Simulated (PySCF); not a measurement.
# C2HF3O2 (trifluoroacetic acid): levels of theory compared

Aim: a comparison of 6 runs (HF/3-21G, HF/def2-SVP, HF/6-311+G**, SVWN5/6-31G, B3LYP/6-31G*) of C2HF3O2 (trifluoroacetic acid). 

Program for the calculation: PySCF 2.14.0.

**1. The structure to begin with**

C2HF3O2 has 8 atoms, charge 0, and is taken as a singlet. As SMILES, `O=C(O)C(F)(F)F`. The coordinates come from a PBE0-D4/def2-TZVP relaxation. This is one conformer, not always the lowest.

Bond lengths: O1–C2 1.191 Å, C2–O3 1.327 Å, C2–C4 1.545 Å, C4–F5 1.320 Å, C4–F6 1.332 Å, C4–F7 1.332 Å, O3–H8 0.968 Å. Angles: O1–C2–O3 126.5°, O1–C2–C4 123.5°, O3–C2–C4 109.9°, C2–C4–F5 110.3°, C2–C4–F6 110.3°, C2–C4–F7 110.3°, F5–C4–F6 108.7°, F5–C4–F7 108.7°, F6–C4–F7 108.4°, C2–O3–H8 107.7°.

**2. Energy and gradient at HF/3-21G (run 1)**

File calc.py:

```python
import pyscf.grad
from pyscf import gto

mol = gto.M(
    atom='''
O    1.701390  -0.309410   0.229740
C    0.511460  -0.349980   0.214300
O   -0.253260  -1.304740   0.729890
C   -0.371350   0.741370  -0.431300
F    0.382180   1.695120  -0.946090
F   -1.180850   1.279960   0.479630
F   -1.119800   0.216820  -1.400730
H    0.330230  -1.969150   1.124540
''',
    basis='3-21g',
    charge=0,
    max_memory=1860,
    verbose=3,
)

mf = mol.RHF()
mf.conv_tol = 1e-10
mf.kernel()
if not mf.converged:
    mf = mf.newton().run(mf.mo_coeff, mf.mo_occ)

energy = mf.e_tot
print(f'total energy: {energy:.8f} hartree')
grad = mf.Gradients().kernel()
mf.analyze()
```

On the command line:

```console
$ OMP_NUM_THREADS=1 python calc.py
```

The log of the run:

```text
converged SCF energy = -521.493166781627
[... 10 lines left out ...]
MO #1   energy= -26.238664701236   occ= 2
[... 7 lines left out ...]
MO #9   energy= -1.65843652440177  occ= 2
[... 7 lines left out ...]
MO #17  energy= -0.812919187197463 occ= 2
[... 7 lines left out ...]
MO #25  energy= -0.656073320125019 occ= 2
[... 7 lines left out ...]
MO #33  energy= 0.434604005694752  occ= 0
[... 7 lines left out ...]
MO #41  energy= 1.03228393059222   occ= 0
[... 7 lines left out ...]
MO #49  energy= 1.9493955316009    occ= 0
[... 7 lines left out ...]
MO #57  energy= 2.37167555994603   occ= 0
[... 7 lines left out ...]
MO #65  energy= 4.66548106496564   occ= 0
[... 9 lines left out ...]
Dipole moment(X, Y, Z, Debye):  0.13230, -2.11023,  1.19780
```

It took 3.9 s on 1 thread of Intel Xeon at 2.50GHz (Skylake/Cascade Lake), shared host; peak memory 0.14 GiB.

**3. Energy and forces at HF/def2-SVP (run 2)**

File calc.py:

```python
from pyscf import gto

mol = gto.Mole()
mol.atom = '''
O        1.701390      -0.309410       0.229740
C        0.511460      -0.349980       0.214300
O       -0.253260      -1.304740       0.729890
C       -0.371350       0.741370      -0.431300
F        0.382180       1.695120      -0.946090
F       -1.180850       1.279960       0.479630
F       -1.119800       0.216820      -1.400730
H        0.330230      -1.969150       1.124540
'''
mol.spin = 0
mol.max_memory = 1860
mol.basis = 'def2-svp'
mol.charge = 0
mol.verbose = 4
mol.build()

myscf = mol.RHF()
myscf.conv_tol = 1e-10
myscf.kernel()
if not myscf.converged:
    myscf = myscf.newton().run(myscf.mo_coeff, myscf.mo_occ)

etot = myscf.e_tot
print('Final energy', etot)
grad = myscf.nuc_grad_method().kernel()
myscf.analyze()
```

On the command line:

```console
$ OMP_NUM_THREADS=1 python calc.py
```

The log of the run:

```text
PySCF version 2.14.0

[... 84 lines left out ...]
Two-electron Coulomb Energy =          593.438916268287926
[... 14 lines left out ...]
MO #12  energy= -1.40276127548354  occ= 2
[... 12 lines left out ...]
MO #25  energy= -0.666699917472632 occ= 2
[... 12 lines left out ...]
MO #38  energy= 0.643890727496705  occ= 0
[... 12 lines left out ...]
MO #51  energy= 1.3591926636269    occ= 0
[... 12 lines left out ...]
MO #64  energy= 1.78570082662678   occ= 0
[... 12 lines left out ...]
MO #77  energy= 2.61962409853879   occ= 0
[... 12 lines left out ...]
MO #90  energy= 3.43951982358427   occ= 0
[... 12 lines left out ...]
MO #103 energy= 4.28240721859306   occ= 0
[... 114 lines left out ...]
Dipole moment(X, Y, Z, Debye): -0.28296, -2.03020,  1.13912
```

Run time: 26 s. Hardware: 1 thread of Intel Xeon at 2.50GHz (Skylake/Cascade Lake), shared host; peak memory 0.23 GiB.

Run 3 isn't shown in full; the table further down has it.

**4. Energy and forces at SVWN5/6-31G (run 4)**

File run.py:

```python
import pyscf.grad
from pyscf import gto, dft

molecule = gto.M(
    atom='''
O      3.215161    -0.584700     0.434146
C      0.966519    -0.661366     0.404968
O     -0.478592    -2.465601     1.379292
C     -0.701750     1.400986    -0.815039
F      0.722216     3.203313    -1.787851
F     -2.231483     2.418774     0.906369
F     -2.116115     0.409730    -2.646996
H      0.624044    -3.721154     2.125073
''',
    spin=0,
    charge=0,
    verbose=3,
    max_memory=1860,
    unit='bohr',
    basis='6-31g',
)

mf = dft.RKS(molecule)
mf.xc = 'svwn'
mf.grids.level = 5
mf.conv_tol = 1e-10
mf.kernel()
if not mf.converged:
    mf = mf.newton().run(mf.mo_coeff, mf.mo_occ)

etot = mf.e_tot
print('Final energy', etot)
grad = mf.Gradients().kernel()
mf.analyze()
```

On the command line:

```console
$ OMP_NUM_THREADS=1 python run.py
```

The log of the run:

```text
converged SCF energy = -523.006047808693
[... 10 lines left out ...]
MO #1   energy= -24.1538605141545  occ= 2
[... 7 lines left out ...]
MO #9   energy= -1.15485667367691  occ= 2
[... 7 lines left out ...]
MO #17  energy= -0.549879670852749 occ= 2
[... 7 lines left out ...]
MO #25  energy= -0.3648875129739   occ= 2
[... 7 lines left out ...]
MO #33  energy= 0.126463174375879  occ= 0
[... 7 lines left out ...]
MO #41  energy= 0.556653777315869  occ= 0
[... 7 lines left out ...]
MO #49  energy= 0.930696008912371  occ= 0
[... 7 lines left out ...]
MO #57  energy= 1.2681423254184    occ= 0
[... 7 lines left out ...]
MO #65  energy= 2.45285787060124   occ= 0
[... 9 lines left out ...]
Dipole moment(X, Y, Z, Debye):  0.00623, -2.09520,  1.18537
```

It took 45 s on 1 thread of Intel Xeon at 2.50GHz (Skylake/Cascade Lake), shared host; peak memory 0.39 GiB.

Run 5 isn't shown in full; the table further down has it.

**5. Energy and gradient at B3LYP/6-31G(d) (Cartesian functions) (run 6)**

File mol.xyz:

```xyz
8

O      1.701390    -0.309410     0.229740
C      0.511460    -0.349980     0.214300
O     -0.253260    -1.304740     0.729890
C     -0.371350     0.741370    -0.431300
F      0.382180     1.695120    -0.946090
F     -1.180850     1.279960     0.479630
F     -1.119800     0.216820    -1.400730
H      0.330230    -1.969150     1.124540
```

File run.py:

```python
# O=C(O)C(F)(F)F
from pyscf import gto, dft

mol = gto.M(
    atom='mol.xyz',
    verbose=4,
    basis='6-31g*',
    charge=0,
    max_memory=1860,
    cart=True,
)

ks = dft.RKS(mol, xc='b3lyp')
ks.grids.level = 5
ks.conv_tol = 1e-10
ks.kernel()
if not ks.converged:
    ks = ks.newton().run(ks.mo_coeff, ks.mo_occ)

e_final = ks.e_tot
print('E(%s) = %.9f' % ('B3LYP', e_final))
grad = ks.nuc_grad_method().kernel()
dip = ks.dip_moment()
pop, q = ks.mulliken_pop()
```

On the command line:

```console
$ OMP_NUM_THREADS=1 python run.py
```

The log of the run:

```text
PySCF version 2.14.0

[... 79 lines left out ...]
converged SCF energy = -526.781410902339
[... 13 lines left out ...]
Dipole moment(X, Y, Z, Debye): -0.34135, -1.79601,  1.00487
[... 116 lines left out ...]
charge of    7H =      0.42717
```

It took 73 s on 1 thread of Intel Xeon at 2.50GHz (Skylake/Cascade Lake), shared host; peak memory 1.1 GiB.

**6. All runs side by side**

| run | level | integration grid | Cartesian functions | energy (Eh) | dipole moment (D) | HOMO energy (eV) | LUMO energy (eV) | wall time |
| --- | --- | --- | --- | --- | --- | --- | --- | --- |
| 1 | HF/3-21G | – | no | -521.493167 | 2.43 | -13.48 | 3.42 | 3.9 s |
| 2 | HF/def2-SVP | – | no | -523.959826 | 2.35 | -13.78 | 3.49 | 26 s |
| 3 | HF/6-311+G** | – | no | -524.528308 | 2.38 | -13.87 | 1.55 | 1.8 min |
| 4 | SVWN5/6-31G | 5 | no | -523.006048 | 2.41 | -7.55 | -2.48 | 45 s |
| 5 | B3LYP/6-31G* (spherical functions) | 5 | no | -526.774993 | 2.09 | -8.46 | -0.84 | 77 s |
| 6 | B3LYP/6-31G* (Cartesian functions) | 5 | yes | -526.781411 | 2.09 | -8.48 | -0.85 | 73 s |

**7. Results**

| quantity | value |
| --- | --- |
| run 6: total energy | -526.78141 Eh |
| run 6: dipole moment | 2.09 D |
| run 6: HOMO energy | -8.48 eV |
| run 6: LUMO energy | -0.85 eV |
| run 6: HOMO–LUMO gap | 7.62 eV |
| run 6: largest force on an atom | 1.193 eV/Å |

**Reading.** The dipole moment (its size) runs from 2.09 D (B3LYP/6-31G*) to 2.43 D (HF/3-21G). The two ends differ in method and basis. The HOMO–LUMO gap runs from 5.07 eV (SVWN5/6-31G) to 17.26 eV (HF/def2-SVP). Totals of different functionals can't be ranked against each other. All runs together took 5.6 min, the longest 1.8 min.
